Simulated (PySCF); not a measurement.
# InCl (SMILES [Cl][In]): PBE0/def2-TZVPPD (core potential)

What is the vertical singlet–triplet gap of InCl at PBE0/def2-TZVPPD (core potential)? The job is set up through a Python script.

The calculation is run with PySCF 2.14.0.

4 further runs of the same task are left out: 4 set aside as unsound or not needed. Runs told in other sessions of the task aren't counted.

### Step 1. The molecule

InCl: 2 atoms, total charge 0, spin state singlet. SMILES: `[Cl][In]`. Geometry: a GFN2-xTB relaxation, a rough one for these elements and not checked as a minimum.

Bond lengths: Cl1–In2 2.386 Å.

### Step 2. A single-point energy at PBE0/def2-TZVPPD (core potential)

Input file input.py:

```python
from pyscf import gto, dft

mol = gto.M(
    atom=[
    ('Cl', (0.000000, 0.000000, 0.000000)),
    ('In', (0.000000, 0.000000, 2.385660)),
],
    basis='def2-tzvppd',
    ecp={'In': 'def2-svp'},
    verbose=3,
    max_memory=1860,
)

mf = dft.RKS(mol, xc='pbe0')
mf.conv_tol = 1e-10
mf.grids.level = 5
mf.kernel()
if not mf.converged:
    mf = mf.newton().run(mf.mo_coeff, mf.mo_occ)

e_tot = mf.e_tot
print('E = %.10f Eh' % e_tot)
```

Command:

```
$ OMP_NUM_THREADS=1 python input.py
```

Log:

```text
converged SCF energy = -650.280297256938
E = -650.2802972569 Eh
```

It took 9 s on 1 thread of Arm Neoverse V2, shared host; peak memory 0.52 GiB.

### Step 3. The triplet at the same level

Input file calc.py:

```python
from pyscf import gto, dft

mol = gto.M(
    atom=[
    ('Cl', (0.000000, 0.000000, 0.000000)),
    ('In', (0.000000, 0.000000, 2.385660)),
],
    max_memory=1860,
    basis='def2-tzvppd',
    ecp={'In': 'def2-svp'},
    spin=2,
    charge=0,
    verbose=3,
)

ks = dft.UKS(mol)
ks.xc = 'pbe0'
ks.conv_tol = 1e-10
ks.grids.level = 5
ks.kernel()
if not ks.converged:
    ks = ks.newton().run(ks.mo_coeff, ks.mo_occ)

etot = ks.e_tot
print('E(%s) = %.9f' % ('PBE0', etot))
```

Command:

```
$ OMP_NUM_THREADS=1 python calc.py
```

Log:

```text
WARN: HOMO -0.463017950653208 >= LUMO -0.627537801182254

WARN: HOMO -0.0306012656574334 >= LUMO -0.0587393429909161

WARN: HOMO -0.112449309782423 >= LUMO -0.24102616846529

WARN: HOMO -0.147833692708583 >= LUMO -0.198631886790596

WARN: HOMO -0.15216396931443 >= LUMO -0.20533235842125

WARN: HOMO -0.153985038367372 >= LUMO -0.202662611275684

WARN: HOMO -0.152283934934499 >= LUMO -0.200864444997265

WARN: HOMO -0.152063964501321 >= LUMO -0.200507319212861

WARN: HOMO -0.152054368454509 >= LUMO -0.200708141755371

WARN: HOMO -0.152049262132937 >= LUMO -0.200766514433624

WARN: HOMO -0.152021115442735 >= LUMO -0.200773870523705

WARN: HOMO -0.152015883841582 >= LUMO -0.200771091212118

WARN: HOMO -0.152016817190771 >= LUMO -0.200771886925082

WARN: HOMO -0.152016405818284 >= LUMO -0.200771669556076

converged SCF energy = -650.155044125331  <S^2> = 2.0046788  2S+1 = 3.0031176
E(PBE0) = -650.155044125
```

Run time: 17 s. Hardware: 1 thread of Arm Neoverse V2, shared host; peak memory 0.54 GiB.

### Step 4. What came out

At PBE0/def2-TZVPPD (core potential):

| quantity | value |
| --- | --- |
| singlet: total energy | -650.28030 Eh |
| singlet: dipole moment | 3.34 D |
| singlet: HOMO energy | -7.27 eV |
| singlet: LUMO energy | -1.80 eV |
| singlet: HOMO–LUMO gap | 5.48 eV |
| triplet: total energy | -650.15504 Eh |
| triplet: dipole moment | 2.24 D |
| triplet: HOMO energy (highest over α and β) | -4.14 eV |
| triplet: ⟨S²⟩ | 2.005 |
| vertical energy of the triplet above the singlet | 3.408 eV |

**Reading.** At this shape the triplet lies 3.41 eV (79 kcal/mol) above the singlet.
